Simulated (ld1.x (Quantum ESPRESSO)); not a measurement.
# A TM potential for Ge, from input to tests, part 2 of 2

Aim: build the potential from the settings below, then test how well it stands in for the atom: other configurations, scattering, ghost states and the plane-wave cutoff that it needs.

ld1.x (Quantum ESPRESSO) 7.5; PBEsol, scalar-relativistic. Step numbers count through all parts.

## (3) Transferability test

Input file Ge.test.in:

```
 &input
   title='Ge', zed=32., rel=1, dft='PBESOL', iswitch=2,
   config='[Ar] 3d10 4s1.75 4p2.25 4d-2'
 /
 &test
   file_pseudo='Ge.UPF', nconf=8,
   configts(1)='4s1.75 4p2.25',
   configts(2)='4s2 4p2',
   configts(3)='4s2 4p1',
   configts(4)='4s2 4p0',
   configts(5)='4s1 4p0',
   configts(6)='4s0 4p4',
   configts(7)='4s1 4p3',
   configts(8)='4s1 4p2'
 /
```

Launch:

```
ld1.x < Ge.test.in > Ge.test.out
```

Ge.test.out, the pseudopotential blocks, each with the warnings that came before it:

```text
     ---------------------- Testing the pseudopotential ----------------------

     Ge
     scalar relativistic calculation

     atomic number is 32.00   valence charge is  4.00
     dft =PBESOL   lsd =0 sic =0 latt =0  beta=0.20 tr2=1.0E-14
     mesh =1207 r(mesh) = 100.41023 xmin = -7.00 dx = 0.01250

     n l     nl             e AE (Ry)        e PS (Ry)    De AE-PS (Ry)
     1 0     4S   1( 1.75)       -0.88151       -0.88151        0.00000
     2 1     4P   1( 2.25)       -0.29971       -0.29971       -0.00000

     eps = 6.8E-16  iter =  4

     Etot =   -4194.445132 Ry,   -2097.222566 Ha,  -57068.333283 eV
     Etotps =   -11.335649 Ry,      -5.667824 Ha,    -154.229361 eV

     Ekin =       2.659714 Ry,       1.329857 Ha,      36.187248 eV
     Encl =     -10.093957 Ry,      -5.046979 Ha,    -137.335285 eV
     Ehrt =       5.765353 Ry,       2.882676 Ha,      78.441620 eV
     Ecxc =      -6.220489 Ry,      -3.110244 Ha,     -84.634059 eV
     (Ecc =      -3.788970 Ry,      -1.894485 Ha,     -51.551559 eV)
     Epseu=      -3.446270 Ry,      -1.723135 Ha,     -46.888885 eV

     ---------------------- End of pseudopotential test ----------------------

     ---------------------- Testing the pseudopotential ----------------------

     Ge
     scalar relativistic calculation

     atomic number is 32.00   valence charge is  4.00
     dft =PBESOL   lsd =0 sic =0 latt =0  beta=0.20 tr2=1.0E-14
     mesh =1207 r(mesh) = 100.41023 xmin = -7.00 dx = 0.01250

     n l     nl             e AE (Ry)        e PS (Ry)    De AE-PS (Ry)
     1 0     4S   1( 2.00)       -0.86312       -0.86269       -0.00043
     2 1     4P   1( 2.00)       -0.28641       -0.28636       -0.00005

     eps = 7.9E-15  iter =  7

     Etot =   -4194.589934 Ry,   -2097.294967 Ha,  -57070.303424 eV
     Etotps =   -11.480417 Ry,      -5.740209 Ha,    -156.199036 eV
     dEtot_ae =      -0.144803 Ry
     dEtot_ps =      -0.144768 Ry,   Delta E=      -0.000034 Ry

     Ekin =       2.587696 Ry,       1.293848 Ha,      35.207395 eV
     Encl =     -10.076087 Ry,      -5.038043 Ha,    -137.092142 eV
     Ehrt =       5.830673 Ry,       2.915336 Ha,      79.330346 eV
     Ecxc =      -6.255187 Ry,      -3.127594 Ha,     -85.106155 eV
     (Ecc =      -3.788970 Ry,      -1.894485 Ha,     -51.551559 eV)
     Epseu=      -3.567512 Ry,      -1.783756 Ha,     -48.538480 eV

     ---------------------- End of pseudopotential test ----------------------

     ---------------------- Testing the pseudopotential ----------------------

     Ge
     scalar relativistic calculation

     atomic number is 32.00   valence charge is  4.00
     dft =PBESOL   lsd =0 sic =0 latt =0  beta=0.20 tr2=1.0E-14
     mesh =1207 r(mesh) = 100.41023 xmin = -7.00 dx = 0.01250

     n l     nl             e AE (Ry)        e PS (Ry)    De AE-PS (Ry)
     1 0     4S   1( 2.00)       -1.46208       -1.46262        0.00054
     2 1     4P   1( 1.00)       -0.82733       -0.82775        0.00042

     eps = 3.2E-15  iter =  7

     Etot =   -4194.042153 Ry,   -2097.021077 Ha,  -57062.850479 eV
     Etotps =   -10.932482 Ry,      -5.466241 Ha,    -148.743992 eV
     dEtot_ae =       0.402979 Ry
     dEtot_ps =       0.403167 Ry,   Delta E=      -0.000189 Ry

     Ekin =       2.147509 Ry,       1.073754 Ha,      29.218342 eV
     Encl =      -7.567154 Ry,      -3.783577 Ha,    -102.956379 eV
     Ehrt =       3.697415 Ry,       1.848708 Ha,      50.305894 eV
     Ecxc =      -5.808695 Ry,      -2.904347 Ha,     -79.031316 eV
     (Ecc =      -3.788970 Ry,      -1.894485 Ha,     -51.551559 eV)
     Epseu=      -3.401556 Ry,      -1.700778 Ha,     -46.280533 eV

     ---------------------- End of pseudopotential test ----------------------

     BEWARE! Errors in PS-KS equations
     Warning: n=1, l=0 expected 0 nodes, found 1
     Warning: n=2, l=1 expected 0 nodes, found 1
     ---------------------- Testing the pseudopotential ----------------------

     Ge
     scalar relativistic calculation

     atomic number is 32.00   valence charge is  4.00
     dft =PBESOL   lsd =0 sic =0 latt =0  beta=0.20 tr2=1.0E-14
     mesh =1207 r(mesh) = 100.41023 xmin = -7.00 dx = 0.01250

     n l     nl             e AE (Ry)        e PS (Ry)    De AE-PS (Ry)
     1 0     4S   1( 2.00)       -2.15220       -2.17414        0.02194  !
     2 1     4P   1( 0.00)       -1.45534       -1.45534        0.00000

     eps = 1.8E-28  iter = 23

     Etot =   -4192.906700 Ry,   -2096.453350 Ha,  -57047.401848 eV
     Etotps =    -8.137245 Ry,      -4.068623 Ha,    -110.712861 eV
     dEtot_ae =       1.538432 Ry
     dEtot_ps =       3.198404 Ry,   Delta E=      -1.659972 Ry

     Ekin =      -4.348276 Ry,      -2.174138 Ha,     -59.161302 eV
     Encl =       0.000000 Ry,       0.000000 Ha,       0.000000 eV
     Ehrt =       0.000000 Ry,       0.000000 Ha,       0.000000 eV
     Ecxc =      -3.788970 Ry,      -1.894485 Ha,     -51.551559 eV
     (Ecc =      -3.788970 Ry,      -1.894485 Ha,     -51.551559 eV)

     ---------------------- End of pseudopotential test ----------------------

     BEWARE! Errors in PS-KS equations
     ---------------------- Testing the pseudopotential ----------------------

     Ge
     scalar relativistic calculation

     atomic number is 32.00   valence charge is  4.00
     dft =PBESOL   lsd =0 sic =0 latt =0  beta=0.20 tr2=1.0E-14
     mesh =1207 r(mesh) = 100.41023 xmin = -7.00 dx = 0.01250

     n l     nl             e AE (Ry)        e PS (Ry)    De AE-PS (Ry)
     1 0     4S   1( 1.00)       -2.96839       -3.30586        0.33747  !
     2 1     4P   1( 0.00)       -2.20180       -2.86234        0.66054  !

     eps = 1.4E-15  iter = 46

     Etot =   -4190.349829 Ry,   -2095.174914 Ha,  -57012.613850 eV
     Etotps =    -7.094834 Ry,      -3.547417 Ha,     -96.530135 eV
     dEtot_ae =       4.095303 Ry
     dEtot_ps =       4.240815 Ry,   Delta E=      -0.145512 Ry

     Ekin =      -3.305864 Ry,      -1.652932 Ha,     -44.978576 eV
     Encl =       0.000000 Ry,       0.000000 Ha,       0.000000 eV
     Ehrt =       0.000000 Ry,       0.000000 Ha,       0.000000 eV
     Ecxc =      -3.788970 Ry,      -1.894485 Ha,     -51.551559 eV
     (Ecc =      -3.788970 Ry,      -1.894485 Ha,     -51.551559 eV)

     ---------------------- End of pseudopotential test ----------------------

     ---------------------- Testing the pseudopotential ----------------------

     Ge
     scalar relativistic calculation

     atomic number is 32.00   valence charge is  4.00
     dft =PBESOL   lsd =0 sic =0 latt =0  beta=0.20 tr2=1.0E-14
     mesh =1207 r(mesh) = 100.41023 xmin = -7.00 dx = 0.01250

     n l     nl             e AE (Ry)        e PS (Ry)    De AE-PS (Ry)
     1 0     4S   1( 0.00)       -0.99638       -1.00103        0.00465
     2 1     4P   1( 4.00)       -0.38282       -0.38373        0.00091

     eps = 9.7E-16  iter =  7

     Etot =   -4193.398370 Ry,   -2096.699185 Ha,  -57054.091362 eV
     Etotps =   -10.285834 Ry,      -5.142917 Ha,    -139.945897 eV
     dEtot_ae =       1.046762 Ry
     dEtot_ps =       1.049815 Ry,   Delta E=      -0.003053 Ry

     Ekin =       3.260478 Ry,       1.630239 Ha,      44.361060 eV
     Encl =     -10.302841 Ry,      -5.151420 Ha,    -140.177288 eV
     Ehrt =       5.398307 Ry,       2.699154 Ha,      73.447714 eV
     Ecxc =      -6.001756 Ry,      -3.000878 Ha,     -81.658050 eV
     (Ecc =      -3.788970 Ry,      -1.894485 Ha,     -51.551559 eV)
     Epseu=      -2.640022 Ry,      -1.320011 Ha,     -35.919333 eV

     ---------------------- End of pseudopotential test ----------------------

     ---------------------- Testing the pseudopotential ----------------------

     Ge
     scalar relativistic calculation

     atomic number is 32.00   valence charge is  4.00
     dft =PBESOL   lsd =0 sic =0 latt =0  beta=0.20 tr2=1.0E-14
     mesh =1207 r(mesh) = 100.41023 xmin = -7.00 dx = 0.01250

     n l     nl             e AE (Ry)        e PS (Ry)    De AE-PS (Ry)
     1 0     4S   1( 1.00)       -0.93340       -0.93501        0.00161
     2 1     4P   1( 3.00)       -0.33722       -0.33748        0.00025

     eps = 5.8E-16  iter =  7

     Etot =   -4194.003346 Ry,   -2097.001673 Ha,  -57062.322480 eV
     Etotps =   -10.893335 Ry,      -5.446668 Ha,    -148.211377 eV
     dEtot_ae =       0.441786 Ry
     dEtot_ps =       0.442314 Ry,   Delta E=      -0.000528 Ry

     Ekin =       2.898321 Ry,       1.449161 Ha,      39.433670 eV
     Encl =     -10.170057 Ry,      -5.085029 Ha,    -138.370678 eV
     Ehrt =       5.590382 Ry,       2.795191 Ha,      76.061017 eV
     Ecxc =      -6.122215 Ry,      -3.061107 Ha,     -83.296973 eV
     (Ecc =      -3.788970 Ry,      -1.894485 Ha,     -51.551559 eV)
     Epseu=      -3.089766 Ry,      -1.544883 Ha,     -42.038413 eV

     ---------------------- End of pseudopotential test ----------------------

     ---------------------- Testing the pseudopotential ----------------------

     Ge
     scalar relativistic calculation

     atomic number is 32.00   valence charge is  4.00
     dft =PBESOL   lsd =0 sic =0 latt =0  beta=0.20 tr2=1.0E-14
     mesh =1207 r(mesh) = 100.41023 xmin = -7.00 dx = 0.01250

     n l     nl             e AE (Ry)        e PS (Ry)    De AE-PS (Ry)
     1 0     4S   1( 1.00)       -1.53371       -1.53761        0.00390
     2 1     4P   1( 2.00)       -0.88531       -0.88691        0.00160

     eps = 7.6E-15  iter =  7

     Etot =   -4193.400542 Ry,   -2096.700271 Ha,  -57054.120921 eV
     Etotps =   -10.289674 Ry,      -5.144837 Ha,    -139.998145 eV
     dEtot_ae =       1.044589 Ry
     dEtot_ps =       1.045975 Ry,   Delta E=      -0.001386 Ry

     Ekin =       2.495628 Ry,       1.247814 Ha,      33.954744 eV
     Encl =      -7.705419 Ry,      -3.852709 Ha,    -104.837566 eV
     Ehrt =       3.492578 Ry,       1.746289 Ha,      47.518944 eV
     Ecxc =      -5.665055 Ry,      -2.832528 Ha,     -77.077006 eV
     (Ecc =      -3.788970 Ry,      -1.894485 Ha,     -51.551559 eV)
     Epseu=      -2.907405 Ry,      -1.453702 Ha,     -39.557260 eV

     ---------------------- End of pseudopotential test ----------------------
```

2 tests gave no usable energy difference (4s2 4p0; 4s1 4p0).

The tests as a table, with energies relative to 4s1.75 4p2.25.

```csv
valence configuration,charge,ΔE all-electron (eV),error AE − PS (meV)
4s2 4p2,0,-1.970,-0.5
4s2 4p1,+1,5.483,-2.6
4s0 4p4,0,14.242,-42
4s1 4p3,0,6.011,-7.2
4s1 4p2,+1,14.212,-19
```

## (4) Scattering by logarithmic derivatives

Taken from the files of the generation run. The phase is arctan(r·u′/u) with u = r·R, unwrapped, with energies in Ry. A pole is an energy at which the radial function vanishes at the test radius. The pseudo phase is shifted by a multiple of π to meet the all-electron one at the reference energy. Levels narrower than the energy grid can be missing from the poles. The last column is the largest difference on the grid between −1 and +1 Ry.

| channel | radius (bohr) | reference (Ry) | poles AE | poles PS | window around the reference with phases within 0.05 rad (Ry) | largest difference near zero (rad) |
| --- | --- | --- | --- | --- | --- | --- |
| s | 2.21 | -0.88 | 1.06 | 0.36, 1.51 | below 0.2 | 3.051 |
| p | 2.21 | -0.30 | 2.44 | 2.42 | the whole range | 0.001 |
| d | 2.21 | 0.15 | -2.13, 4.84 | 0.73 | -1.6 to 0.5 | 2.751 |

Phases (rad) along the scan:

| E (Ry) | s AE | s PS | d AE | d PS |
| --- | --- | --- | --- | --- |
| -3.00 | 1.187 | 1.185 | 1.293 | -1.817 |
| -2.52 | 1.102 | 1.099 | 1.212 | -1.835 |
| -2.04 | 0.944 | 0.939 | -1.700 | -1.856 |
| -1.56 | 0.572 | 0.565 | -1.834 | -1.882 |
| -1.08 | -0.318 | -0.320 | -1.888 | -1.916 |
| -0.60 | -1.048 | -1.051 | -1.946 | -1.962 |
| -0.12 | -1.331 | -1.347 | -2.026 | -2.030 |
| 0.36 | -1.464 | -1.569 | -2.152 | -2.161 |
| 0.84 | -1.543 | -4.594 | -2.387 | -5.138 |
| 1.32 | -1.599 | -4.690 | -2.881 | -5.483 |
| 1.80 | -1.644 | -4.741 | -3.641 | -5.859 |
| 2.28 | -1.685 | -4.780 | -4.146 | -6.423 |
| 2.76 | -1.727 | -4.815 | -4.387 | -6.953 |
| 3.24 | -1.773 | -4.848 | -4.516 | -7.275 |
| 3.72 | -1.830 | -4.884 | -4.597 | -7.457 |
| 4.20 | -1.909 | -4.924 | -4.654 | -7.569 |
| 4.68 | -2.031 | -4.973 | -4.699 | -7.643 |

## (5) Plane-wave convergence, by spherical Bessel functions

This step uses the generator's waves and projectors in a separate script. Basis: spherical Bessel functions vanishing at 20 bohr, q² up to the cutoff; potential fixed at the reference.

All-electron valence levels (Ry): 4s -0.8815, 4p -0.2997. The lowest levels of each channel (Ry) by cutoff; the last column sums, over occupied levels, occupation times the distance from the level at 400 Ry. A positive value at high cutoff is not a bound level.

| cutoff (Ry) | s #1 | s #2 | p #1 | p #2 | d #1 | f #1 | Σ f·Δε (mRy) |
| --- | --- | --- | --- | --- | --- | --- | --- |
| 8 | -9.6887 | -0.8065 | -0.2969 | 0.0257 | 0.0566 | 0.1091 | 137.5 |
| 12 | -21.1983 | -0.8705 | -0.2978 | 0.0257 | 0.0565 | 0.1091 | 23.6 |
| 15 | -27.9060 | -0.8753 | -0.2988 | 0.0257 | 0.0565 | 0.1091 | 13.1 |
| 21 | -42.9480 | -0.8762 | -0.2996 | 0.0257 | 0.0565 | 0.1091 | 9.5 |
| 25 | -47.2757 | -0.8772 | -1.5619 | -0.2986 | 0.0565 | 0.1091 | 10.1 |
| 30 | -51.7439 | -0.8790 | -6.4303 | -0.2994 | 0.0565 | 0.1091 | 5.0 |
| 35 | -54.3126 | -0.8805 | -11.3514 | -0.2996 | 0.0565 | 0.1091 | 2.0 |
| 40 | -55.7169 | -0.8812 | -14.2512 | -0.2997 | 0.0564 | 0.1091 | 0.6 |
| 50 | -56.8825 | -0.8814 | -19.5960 | -0.2997 | 0.0564 | 0.1091 | 0.2 |
| 400 | -58.1854 | -0.8815 | -26.9311 | -0.2997 | 0.0563 | 0.1091 | 0.0 |

The sum stays within 10 mRy from 30 Ry and within 1 mRy from 40 Ry. The sum leaves out empty levels, which can need more. Ghost test: ghost states, bound below the all-electron valence or empty levels of the same l: s at -791.7 eV, p at -366.4 eV.

## (6) Summary of results

The summary covers parts 1 to 2.

| quantity | value |
| --- | --- |
| cutoffs for 10 and 1 mRy, occupied levels | 30 Ry and 40 Ry |
| bound ghosts | s at -791.65 eV, p at -366.42 eV |
| largest test error (AE − PS) | -42 meV, for 4s0 4p4 (2 tests unsolved) |
| largest phase difference near zero energy, channels read | 3.051 rad |

A bound ghost (s, p) makes it unfit for use: electrons can fall into a state that the atom doesn't have. The worst unpolarised test, 4s0 4p4, is off by 42 meV on 14.2 eV; by total energies transferability rates as fair where solved. Of the tests 2 gave no usable energy difference, which is a warning in itself. The potential is soft on the atom at that tolerance: the looser tolerance needs 30 Ry. The slowest occupied level is 4s: taken alone it needs 40 Ry to come within 1 mRy, against 30 Ry for 4p. Of the channels read, s scatters worst near zero energy, by up to 3.05 rad. A step near π is an extra or missing state, not a misfit of shape. The pseudo curves have poles with no partner nearby in the atom's: s at 0.36 Ry, d at 0.73 Ry. At positive energy that is a spurious or a displaced resonance. All of this concerns the isolated atom, not yet a solid.

Timing: the run behind this took 2.1 s on one thread of Intel Xeon 6975P-C. The machine was shared, so the time is rough.
